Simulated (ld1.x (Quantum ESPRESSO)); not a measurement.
**Fm, TM: a sweep of the radius of the model core**

One potential is built and tested. Then the radius of the model core is changed, to learn what it costs or gains.

Method: ld1.x (Quantum ESPRESSO) 7.5, LDA (PZ), scalar-relativistic.

1 further run of the same task is left out (it didn't finish).

## Step 1: Settings

Typed settings, in words:

| Item | Value |
| --- | --- |
| element | fermium (Fm, Z = 100) |
| type | norm-conserving Troullier–Martins (Kleinman–Bylander form) |
| frozen core | [Xe] 4f14 5d10 |
| valence charge | 22 |
| reference configuration | 5f11 6s2 6p6 6d1 7s2 7p0 |
| partial waves | 6s (bound): rc 1.65 bohr; 6p (bound): rc 2.45 bohr; 6d (bound): rc 2.45 bohr; 5f (bound): rc 1.20 bohr |
| occupied shells without a wave | 7s |
| local potential | all-electron potential smoothed inside 1.95 bohr (lloc = -1) |
| core correction | Bessel-smoothed model core inside 1.10 bohr |

The outer shells as boxes (Hund's rule for the drawing; the calculation is spin-unpolarised):

```
[Xe] core
4f [↑↓][↑↓][↑↓][↑↓][↑↓][↑↓][↑↓]
5d [↑↓][↑↓][↑↓][↑↓][↑↓]
5f [↑↓][↑↓][↑↓][↑↓][↑ ][↑ ][↑ ]
6s [↑↓]
6p [↑↓][↑↓][↑↓]
6d [↑ ][  ][  ][  ][  ]
7s [↑↓]
7p [  ][  ][  ]
```

An earlier all-electron run gives the scale for the radii.

All-electron outer shells of the reference configuration (LDA (PZ), scalar-relativistic, ld1.x):

```json
{"shell": "5p", "level (eV)": "-287.92", "outermost node (bohr)": "0.36", "outermost maximum (bohr)": "0.61"}
{"shell": "5d", "level (eV)": "-142.15", "outermost node (bohr)": "0.37", "outermost maximum (bohr)": "0.68"}
{"shell": "6s", "level (eV)": "-64.55", "outermost node (bohr)": "0.66", "outermost maximum (bohr)": "1.13"}
{"shell": "6p", "level (eV)": "-28.37", "outermost node (bohr)": "0.76", "outermost maximum (bohr)": "1.38"}
{"shell": "5f", "level (eV)": "-9.82", "outermost node (bohr)": "0.37", "outermost maximum (bohr)": "0.82"}
{"shell": "7s", "level (eV)": "-5.06", "outermost node (bohr)": "1.48", "outermost maximum (bohr)": "3.03"}
{"shell": "6d", "level (eV)": "-1.78", "outermost node (bohr)": "0.90", "outermost maximum (bohr)": "2.16"}
{"shell": "7p", "level (eV)": "-1.16", "outermost node (bohr)": "1.94", "outermost maximum (bohr)": "4.63"}
```

## Step 2: The first potential

Contents of Fm.in:

```
 &input
   title='Fm', zed=100., rel=1, dft='PZ', iswitch=3,
   config='[Rn] 5f11 6d1 7s2 7p0',
   nld=4, rlderiv=2.65, eminld=-7.0, emaxld=5.0, deld=0.02
 /
 &inputp
   pseudotype=2, tm=.true., lloc=-1, rcloc=1.95,
   nlcc=.true., new_core_ps=.true., rcore=1.10,
   file_pseudopw='Fm.UPF', file_wfcaegen='ae.wfc', file_wfcncgen='nc.wfc', file_beta='beta', file_chi='chi'
 /
4
6S  1  0   2.00   0.00  1.65  1.65  0.0
6P  2  1   6.00   0.00  2.45  2.45  0.0
6D  3  2   1.00   0.00  2.45  2.45  0.0
5F  4  3  11.00   0.00  1.20  1.20  0.0
 &test
   configts(1)='5f11 6s2 6p6 6d1 7s2 7p0'
 /
```

Command:

```
$ ld1.x < Fm.in > Fm.out
```

The output, Fm.out (without the banner and most projector matrices):

```text
     Program LD1 v.7.5
     --------------------------- All-electron run ----------------------------

     Fm
     scalar relativistic calculation

     atomic number is100.00
     dft =PZ   lsd =0 sic =0 latt =0  beta=0.20 tr2=1.0E-14
     Exchange-correlation= PZ
                           (   1   1   0   0   0   0   0)
     mesh =1297 r(mesh) =  98.97129 a.u. xmin = -7.00 dx = 0.01250
     1 Ry =  13.60569312 eV, c = 137.03599908

     n l     nl                  e(Ry)          e(Ha)          e(eV)
     1 0     1S 1( 2.00)    -10502.6017     -5251.3008   -142895.1754
     2 0     2S 1( 2.00)     -2029.7075     -1014.8537    -27615.5769
     2 1     2P 1( 6.00)     -1627.6198      -813.8099    -22144.8959
     3 0     3S 1( 2.00)      -525.9190      -262.9595     -7155.4926
     3 1     3P 1( 6.00)      -416.5804      -208.2902     -5667.8653
     4 0     4S 1( 2.00)      -140.4432       -70.2216     -1910.8277
     4 1     4P 1( 6.00)      -104.9083       -52.4542     -1427.3504
     3 2     3D 1(10.00)      -334.5841      -167.2921     -4552.2492
     5 0     5S 1( 2.00)       -32.5940       -16.2970      -443.4642
     5 1     5P 1( 6.00)       -21.1620       -10.5810      -287.9233
     4 2     4D 1(10.00)       -73.6947       -36.8474     -1002.6679
     6 0     6S 1( 2.00)        -4.7447        -2.3723       -64.5544
     5 2     5D 1(10.00)       -10.4479        -5.2240      -142.1511
     4 3     4F 1(14.00)       -42.1036       -21.0518      -572.8485
     6 1     6P 1( 6.00)        -2.0851        -1.0426       -28.3693
     5 3     5F 1(11.00)        -0.7220        -0.3610        -9.8238
     6 2     6D 1( 1.00)        -0.1311        -0.0656        -1.7840
     7 0     7S 1( 2.00)        -0.3721        -0.1860        -5.0626
     7 1     7P 1( 0.00)        -0.0856        -0.0428        -1.1647

     final scf error:  4.5E-15 reached in  33 iterations

     Etot =  -69433.274139 Ry,  -34716.637070 Ha, -944687.820466 eV

     Ekin =   85305.382414 Ry,   42652.691207 Ha, 1160638.854861 eV
     Encl = -179162.824387 Ry,  -89581.412194 Ha,-2437634.407659 eV
     Eh   =   25492.271730 Ry,   12746.135865 Ha,  346840.026168 eV
     Exc  =   -1068.103896 Ry,    -534.051948 Ha,  -14532.293835 eV

     normalization and overlap integrals

     s(1S/1S) =  1.000000  <r> =   0.0120  <r2> =    0.0002  r(max) =   0.0069
     s(2S/2S) =  1.000000  <r> =   0.0502  <r2> =    0.0030  r(max) =   0.0421
     s(2P/2P) =  1.000000  <r> =   0.0481  <r2> =    0.0028  r(max) =   0.0372
     s(3S/3S) =  1.000000  <r> =   0.1300  <r2> =    0.0194  r(max) =   0.1203
     s(3P/3P) =  1.000000  <r> =   0.1364  <r2> =    0.0216  r(max) =   0.1249
     s(4S/4S) =  1.000000  <r> =   0.2792  <r2> =    0.0879  r(max) =   0.2678
     s(4P/4P) =  1.000000  <r> =   0.3050  <r2> =    0.1055  r(max) =   0.2886
     s(3D/3D) =  1.000000  <r> =   0.1247  <r2> =    0.0182  r(max) =   0.1023
     s(5S/5S) =  1.000000  <r> =   0.5654  <r2> =    0.3574  r(max) =   0.5392
     s(5P/5P) =  1.000000  <r> =   0.6426  <r2> =    0.4635  r(max) =   0.6110
     s(4D/4D) =  1.000000  <r> =   0.3151  <r2> =    0.1141  r(max) =   0.2922
     s(6S/6S) =  1.000000  <r> =   1.2385  <r2> =    1.7149  r(max) =   1.1273
     s(5D/5D) =  1.000000  <r> =   0.7417  <r2> =    0.6246  r(max) =   0.6753
     s(4F/4F) =  1.000000  <r> =   0.3047  <r2> =    0.1078  r(max) =   0.2484
     s(6P/6P) =  1.000000  <r> =   1.5778  <r2> =    2.8122  r(max) =   1.3769
     s(5F/5F) =  1.000000  <r> =   1.0781  <r2> =    1.4284  r(max) =   0.8248
     s(6D/6D) =  1.000000  <r> =   3.1833  <r2> =   12.6024  r(max) =   2.1594
     s(7S/7S) =  1.000000  <r> =   3.5858  <r2> =   14.6124  r(max) =   3.0263
     s(7P/7P) =  1.000000  <r> =   5.7288  <r2> =   38.0174  r(max) =   4.6289

     ------------------------ End of All-electron run ------------------------

     --------------------- Generating NC pseudopotential ---------------------

      Generating local potential from pseudized AE potential:
      Matching radius rcloc =   1.9500

      Local pseudo, rcloc= 1.954 Estimated cut-off energy=     6.60 Ry

      Computing core charge for nlcc:

       r > 1.11 : true rho core
      Core charge pseudized with two Bessel functions
      Integrated core pseudo-charge :  23.17

      Wfc   6S  rcut= 1.640  Using Troullier-Martins method

      Wfc   6P  rcut= 2.447  Using Troullier-Martins method

      Wfc   6D  rcut= 2.447  Using Troullier-Martins method

      Wfc   5F  rcut= 1.185  Using Troullier-Martins method

     ------------------- End of pseudopotential generation -------------------

     [... the all-electron block is printed once more ...]


     Computing logarithmic derivative in   2.65408
     Computing logarithmic derivative in   2.65408
     Computing the partial wave expansion
     R is outside the sphere for l=    0 j= 0.00
     R is outside the sphere for l=    1 j= 0.00
     R is outside the sphere for l=    2 j= 0.00
     R is outside the sphere for l=    3 j= 0.00

     ---------------------- Testing the pseudopotential ----------------------

     Fm
     scalar relativistic calculation

     atomic number is100.00   valence charge is 22.00
     dft =PZ   lsd =0 sic =0 latt =0  beta=0.20 tr2=1.0E-14
     mesh =1297 r(mesh) =  98.97129 xmin = -7.00 dx = 0.01250

     n l     nl             e AE (Ry)        e PS (Ry)    De AE-PS (Ry)
     4 3     5F   1(11.00)       -0.72204       -0.72200       -0.00004
     1 0     6S   1( 2.00)       -4.74466       -4.74467        0.00001
     2 1     6P   1( 6.00)       -2.08511       -2.08511        0.00000
     3 2     6D   1( 1.00)       -0.13112       -0.13112       -0.00000
     2 0     7S   1( 2.00)       -0.37210       -0.35729       -0.01481  !
     3 1     7P   1( 0.00)       -0.08561       -0.08812        0.00251

     eps = 6.2E-15  iter = 18

     Etot =  -69433.274139 Ry,  -34716.637070 Ha, -944687.820466 eV
     Etotps =  -388.098002 Ry,    -194.049001 Ha,   -5280.342320 eV

     Ekin =     231.326582 Ry,     115.663291 Ha,    3147.358488 eV
     Encl =    -704.474800 Ry,    -352.237400 Ha,   -9584.867942 eV
     Ehrt =     301.648136 Ry,     150.824068 Ha,    4104.131974 eV
     Ecxc =    -103.583211 Ry,     -51.791606 Ha,   -1409.321383 eV
     (Ecc =     -61.061900 Ry,     -30.530950 Ha,    -830.789476 eV)
     Epseu=    -113.014710 Ry,     -56.507355 Ha,   -1537.643457 eV

     ---------------------- End of pseudopotential test ----------------------
```

Run time: 2.5 s. Hardware: 1 thread, shared host. This counts the later configuration tests of the new file too.

All-electron and pseudo partial waves u(r) = r·R(r), from the program's wave files:

```csv
r (bohr),5f AE,5f PS,6s AE,6s PS
0.123,-0.3665,0.0063,-0.1742,0.0780
0.245,-0.5003,0.0832,0.3762,0.1615
0.368,-0.0069,0.3108,-0.3596,0.2584
0.490,0.5276,0.6367,-0.5952,0.3730
0.613,0.8724,0.9147,-0.2114,0.5110
0.735,1.0214,1.0467,0.3288,0.6668
0.858,1.0417,1.0527,0.7590,0.8277
0.980,0.9905,0.9926,1.0031,0.9630
1.103,0.9057,0.9057,1.0905,1.0421
1.225,0.8105,0.8105,1.0690,1.0447
1.348,0.7152,0.7152,0.9839,0.9777
1.470,0.6270,0.6270,0.8695,0.8689
1.593,0.5467,0.5467,0.7456,0.7456
1.715,0.4762,0.4762,0.6269,0.6269
1.838,0.4140,0.4140,0.5180,0.5180
1.960,0.3603,0.3603,0.4236,0.4236
2.083,0.3134,0.3134,0.3425,0.3425
2.205,0.2732,0.2732,0.2754,0.2754
2.328,0.2382,0.2382,0.2196,0.2196
2.450,0.2082,0.2082,0.1747,0.1747
2.573,0.1820,0.1820,0.1380,0.1380
2.695,0.1595,0.1595,0.1090,0.1090
2.818,0.1399,0.1399,0.0856,0.0856
2.940,0.1229,0.1229,0.0672,0.0672
3.063,0.1081,0.1081,0.0525,0.0525
3.185,0.0952,0.0952,0.0411,0.0411
```

(Part 1 of 3 ends here.)
